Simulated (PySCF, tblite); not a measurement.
# C5H2NSSe−: geometry, infrared bands and NMR shifts

Aim: predict the infrared bands and NMR shifts of C5H2NSSe− (`N#Cc1csc([Se-])c1`).

Computed with tblite 0.8.0 and PySCF 2.14.0, with density-fitted response routines of our own, on a single molecule in the gas phase. Atoms are numbered from 0 throughout.

**1. The molecule as given**

10 atoms, charge -1, multiplicity 1; geometry from: force field or distance geometry start.

Bonds of the start (Å): N0–C1 1.17, C1–C2 1.48, C2–C3 1.37, C3–S4 1.77, S4–C5 1.82, C5–Se6 2.14, C5–C7 1.36, C7–C2 1.35, C3–H8 1.07, C7–H9 1.10.

**2. Geometry optimisation with GFN2-xTB**

The job: settings as JSON, then the geometry in Å.

```
{"job": {"kind": "relax", "xc": "GFN2-xTB", "basis": "xTB"}, "charge": -1, "multiplicity": 1}
N     -2.395100     2.101800     0.564000
C     -1.592900     1.288600     0.322100
C     -0.584000     0.245200     0.037700
C     -0.982600    -0.955100    -0.477900
S      0.447500    -1.972000    -0.705100
C      1.531700    -0.637400    -0.094500
Se     3.650700    -0.521700     0.159100
C      0.738000     0.421400     0.235800
H     -1.961100    -1.320300    -0.702800
H      1.156700     1.354200     0.639100
```

Launch:

```bash
$ OMP_NUM_THREADS=1 python probes_run.py task.json out
```

The driver reads the jobs from task.json and runs them one after another.

The program printed:

```text
step      E/eV     max force
  0    -578.10572    4.976
  1    -578.45722    3.272
  2    -578.50673    5.340
  3    -578.77794    1.767
  4    -578.92169    1.635
  5    -578.96474    0.738
  6    -579.00796    0.588
  7    -579.02494    0.451
  8    -579.03457    0.319
  9    -579.04033    0.254
 10    -579.04734    0.275
 11    -579.05360    0.281
 12    -579.05738    0.175
 13    -579.05872    0.109
 14    -579.05931    0.082
 15    -579.05975    0.066
 16    -579.06011    0.053
 17    -579.06033    0.042
 18    -579.06048    0.046
 19    -579.06061    0.048
 20    -579.06072    0.035
 21    -579.06083    0.034
 22    -579.06093    0.038
 23    -579.06103    0.037
 24    -579.06113    0.036
 25    -579.06123    0.034
 26    -579.06133    0.032
 27    -579.06141    0.024
 28    -579.06147    0.026
 29    -579.06153    0.022
 30    -579.06157    0.025
 31    -579.06160    0.017
 32    -579.06161    0.008
```

Step by step:

| step | energy from step 0 (eV) | largest force (eV/Å) |
| --- | --- | --- |
| 0 | 0.0000 | 4.9759 |
| 1 | -0.3515 | 3.2720 |
| 2 | -0.4010 | 5.3400 |
| 3 | -0.6722 | 1.7668 |
| 4 | -0.8160 | 1.6347 |
| 5 | -0.8590 | 0.7375 |
| 6 | -0.9022 | 0.5878 |
| 7 | -0.9192 | 0.4507 |
| 8 | -0.9289 | 0.3187 |
| 9 | -0.9346 | 0.2539 |
| 10 | -0.9416 | 0.2748 |
| 11 | -0.9479 | 0.2810 |
| 12 | -0.9517 | 0.1751 |
| 13 | -0.9530 | 0.1092 |
| 14 | -0.9536 | 0.0825 |
| 15 | -0.9540 | 0.0656 |
| 16 | -0.9544 | 0.0532 |
| 17 | -0.9546 | 0.0420 |
| 18 | -0.9548 | 0.0458 |
| 19 | -0.9549 | 0.0482 |
| 20 | -0.9550 | 0.0348 |
| 21 | -0.9551 | 0.0340 |
| 22 | -0.9552 | 0.0377 |
| 23 | -0.9553 | 0.0367 |
| 24 | -0.9554 | 0.0361 |
| 25 | -0.9555 | 0.0336 |
| 26 | -0.9556 | 0.0323 |
| 27 | -0.9557 | 0.0238 |
| 28 | -0.9557 | 0.0262 |
| 29 | -0.9558 | 0.0225 |
| 30 | -0.9558 | 0.0253 |
| 31 | -0.9559 | 0.0175 |
| 32 | -0.9559 | 0.0080 |

Close pairs (by a distance rule), those that changed most:

| bond | before (Å) | after (Å) | change (Å) |
| --- | --- | --- | --- |
| C5–Se6 | 2.137 | 1.841 | -0.296 |
| C1–C2 | 1.479 | 1.399 | -0.080 |
| C2–C7 | 1.348 | 1.419 | +0.071 |
| S4–C5 | 1.825 | 1.757 | -0.068 |
| C3–S4 | 1.769 | 1.718 | -0.052 |
| C7–H9 | 1.099 | 1.075 | -0.024 |
| N0–C1 | 1.168 | 1.151 | -0.017 |
| C2–C3 | 1.366 | 1.373 | +0.007 |

The next job starts from the end point, and lists it.

**3. Infrared spectrum with GFN2-xTB**

The job: settings as JSON, then the geometry in Å.

```
{"job": {"kind": "ir", "xc": "GFN2-xTB", "basis": "xTB"}, "charge": -1, "multiplicity": 1}
N     -2.407086     2.044400     0.538431
C     -1.600769     1.253620     0.316834
C     -0.617692     0.294464     0.048307
C     -0.898700    -0.950370    -0.457382
S      0.528637    -1.881668    -0.671049
C      1.537516    -0.575973    -0.068575
Se     3.367983    -0.732023     0.055975
C      0.769424     0.500984     0.267058
H     -1.857238    -1.360268    -0.710748
H      1.186807     1.411491     0.658621
```

The program printed:

```text
mode    cm-1     km/mol
  1     109.3      6.50
  2     112.1     10.26
  3     189.9      0.23
  4     216.3      2.72
  5     302.9      0.82
  6     401.1      2.56
  7     469.8     10.26
  8     475.5      0.02
  9     529.2      8.21
 10     592.5      1.58
 11     638.8      7.02
 12     669.2      5.05
 13     772.0     12.09
 14     837.9     93.54
 15     862.3     36.92
 16     975.2     24.25
 17    1119.5      5.74
 18    1145.4      5.15
 19    1356.7     20.17
 20    1425.5    357.88
 21    1506.3     28.62
 22    2351.4    602.74
 23    3131.6     21.91
 24    3142.6      9.07
```

Which atoms move in the most intense modes:

| cm⁻¹ | km/mol | atoms |
| --- | --- | --- |
| 838 | 93.5 | C5 75 % |
| 862 | 36.9 | C3 60 %, S4 19 %, H8 17 % |
| 975 | 24.2 | C7 36 %, C3 25 % |
| 1357 | 20.2 | C2 58 %, C7 22 % |
| 1426 | 357.9 | C7 36 %, C5 33 %, C2 17 %, C3 11 % |
| 1506 | 28.6 | C2 44 %, C3 24 %, C7 17 % |
| 2351 | 602.7 | C1 61 %, N0 38 % |
| 3132 | 21.9 | H9 91 % |

**4. Nuclear shieldings: PBE0/pcSseg-1**

Settings changed since step 3:

```diff
@@ -1,2 +1,2 @@
-{"job": {"kind": "ir", "xc": "GFN2-xTB", "basis": "xTB"}, "charge": -1, "multiplicity": 1}
+{"job": {"kind": "nmr", "xc": "PBE0", "basis": "pcSseg-1"}, "charge": -1, "multiplicity": 1}
 N     -2.407086     2.044400     0.538431
```

Method: GIAO PBE0/pcSseg-1 NMR shielding, non-relativistic, gas phase.

The program printed:

```text
coarse grid: 49616 points
cycle   1  E = -3045.1861342285  dE =  4.473e-01  |g| = 7.513e-01  |ddm| = 3.920e+00
cycle   2  E = -3045.0431854685  dE =  1.429e-01  |g| = 9.146e-01  |ddm| = 2.165e+00
cycle   3  E = -3045.2106850936  dE = -1.675e-01  |g| = 4.784e-01  |ddm| = 1.684e+00
cycle   4  E = -3045.2619085728  dE = -5.122e-02  |g| = 8.066e-02  |ddm| = 4.489e-01
cycle   5  E = -3045.2633144659  dE = -1.406e-03  |g| = 3.918e-02  |ddm| = 1.495e-01
cycle   6  E = -3045.2636635341  dE = -3.491e-04  |g| = 1.168e-02  |ddm| = 5.883e-02
cycle   7  E = -3045.2636976108  dE = -3.408e-05  |g| = 3.772e-03  |ddm| = 1.583e-02
cycle   8  E = -3045.2637004059  dE = -2.795e-06  |g| = 1.685e-03  |ddm| = 5.969e-03
final grid: 102600 points
cycle   9  E = -3045.2637106808  dE =  2.084e-06  |g| = 3.255e-03  |ddm| = 6.294e-03
cycle  10  E = -3045.2637012290  dE =  9.452e-06  |g| = 6.784e-03  |ddm| = 1.165e-02
cycle  11  E = -3045.2637135355  dE = -1.231e-05  |g| = 3.685e-04  |ddm| = 7.607e-03
cycle  12  E = -3045.2637135742  dE = -3.873e-08  |g| = 7.189e-05  |ddm| = 6.440e-04
cycle  13  E = -3045.2637135754  dE = -1.140e-09  |g| = 2.005e-05  |ddm| = 8.669e-05
cycle  14  E = -3045.2637135755  dE = -8.549e-11  |g| = 8.083e-06  |ddm| = 2.393e-05
converged SCF energy = -3045.2637135755

GIAO shielding tensors (ppm)
atom      isotropic    diamagn.    paramagn.     s11        s22        s33       span
  0 N      -26.791     343.600    -370.391   -182.441   -129.524    231.591    414.032
  1 C       61.916     256.932    -195.016    -59.051    -45.638    290.437    349.487
  2 C       75.438     257.151    -181.713      0.599     82.365    143.351    142.753
  3 C       59.652     252.904    -193.253    -14.520     59.104    134.371    148.891
  4 S      234.184    1055.252    -821.067     -5.920    303.894    404.579    410.499
  5 C       -5.502     259.188    -264.690   -100.020     -8.025     91.538    191.558
  6 Se    1586.965    2997.710   -1410.745   1007.271   1761.001   1992.623    985.352
  7 C       57.078     243.787    -186.708    -23.811     79.596    115.450    139.261
  8 H       25.659      31.443      -5.784     23.246     25.596     28.135      4.889
  9 H       25.002      31.072      -6.070     21.956     24.128     28.921      6.965
```

Run time: 29 s. Hardware: 1 thread of Arm Neoverse V1, shared host; peak memory 0.8 GiB.

The references, computed at this level on geometries of the same kind, shield at (ppm): ¹H TMS 31.72, ¹³C TMS 186.9, ¹⁵N NH3 267.7, ⁷⁷Se Me2Se 1758, ³³S CS2 504. Their shielding less the atom's gives the shift. The references are single molecules in the gas phase, so shifts against H2O, NH3, PH3, H3PO4 or CFCl3 are not on the usual liquid scales and can be off by tens of ppm.

| atoms | environment | σ (ppm) | δ (ppm) |
| --- | --- | --- | --- |
| C5 | substituted aromatic carbon next to the ring sulfur | -5.5 | 192.4 |
| C7 | aromatic CH | 57.1 | 129.8 |
| C3 | aromatic CH next to the ring sulfur | 59.7 | 127.3 |
| C1 | nitrile carbon | 61.9 | 125.0 |
| C2 | substituted aromatic carbon | 75.4 | 111.5 |
| H9 | hydrogen on an aromatic CH | 25.00 | 6.72 |
| H8 | hydrogen on an aromatic CH next to the ring sulfur | 25.66 | 6.06 |
| N0 | nitrile nitrogen | -26.8 | 294.5 |
| S4 | aromatic ring sulfur | 234 | 270 |
| Se6 | selenium bonded to C | 1587 | 171 |

Charges from the same density, by scheme (e):

| atoms | Mulliken | IAO | Hirshfeld | ESP fit |
| --- | --- | --- | --- | --- |
| N0 | -0.31 | -0.32 | -0.29 | -0.55 |
| C1 | 0.14 | 0.16 | 0.07 | 0.40 |
| C2 | -0.18 | -0.10 | -0.04 | -0.09 |
| C3 | -0.26 | -0.36 | -0.12 | -0.31 |
| S4 | 0.26 | 0.29 | 0.04 | 0.02 |
| C5 | -0.42 | -0.25 | -0.08 | -0.11 |
| Se6 | -0.46 | -0.51 | -0.52 | -0.58 |
| C7 | 0.11 | -0.24 | -0.12 | -0.08 |

Mayer bond orders: N0–C1 3.04, C1–C2 1.04, C2–C3 1.45, C3–S4 1.14, S4–C5 1.08, C5–Se6 1.18, C5–C7 1.43, C7–C2 1.20.

Ring of atoms C2, C3, S4, C5, C7: NICS(0) -9.9, NICS(1) -8.4, NICS(1)zz -16.8 ppm (means of both faces).

**5. Summary of results**

```
                                 quantity                                  value
strongest single infrared mode (GFN2-xTB)                  2351 cm⁻¹, 603 km/mol
             zero-point energy (GFN2-xTB)                          33.4 kcal/mol
   ¹³C shifts against TMS (PBE0/pcSseg-1)  192.4, 129.8, 127.3, 125.0, 111.5 ppm
    ¹H shifts against TMS (PBE0/pcSseg-1)                         6.72, 6.06 ppm
   ¹⁵N shifts against NH3 (PBE0/pcSseg-1)                              294.5 ppm
   ³³S shifts against CS2 (PBE0/pcSseg-1)                                270 ppm
⁷⁷Se shifts against Me2Se (PBE0/pcSseg-1)                                171 ppm
```

**Reading.** Over 32 steps the energy fell by 0.956 eV; of the close pairs, C5–Se6 changed most, 2.137 to 1.841 Å. All 24 modes are real, so the xTB geometry is a minimum. The strongest single mode, at 2351 cm⁻¹, moves mainly C1 and N0. Unscaled tight-binding wavenumbers are off by several per cent, some by more. Its intensities can rank the bands wrongly. At PBE0/pcSseg-1: Shielding is most anisotropic at Se6 (span 985 ppm, paramagnetic term -1411 ppm). NICS(1)zz of -17 ppm above the planar ring from C2 marks a diatropic (aromatic) ring current. Spin-orbit coupling is left out, which matters for shieldings and couplings at and beside the heavy atoms.
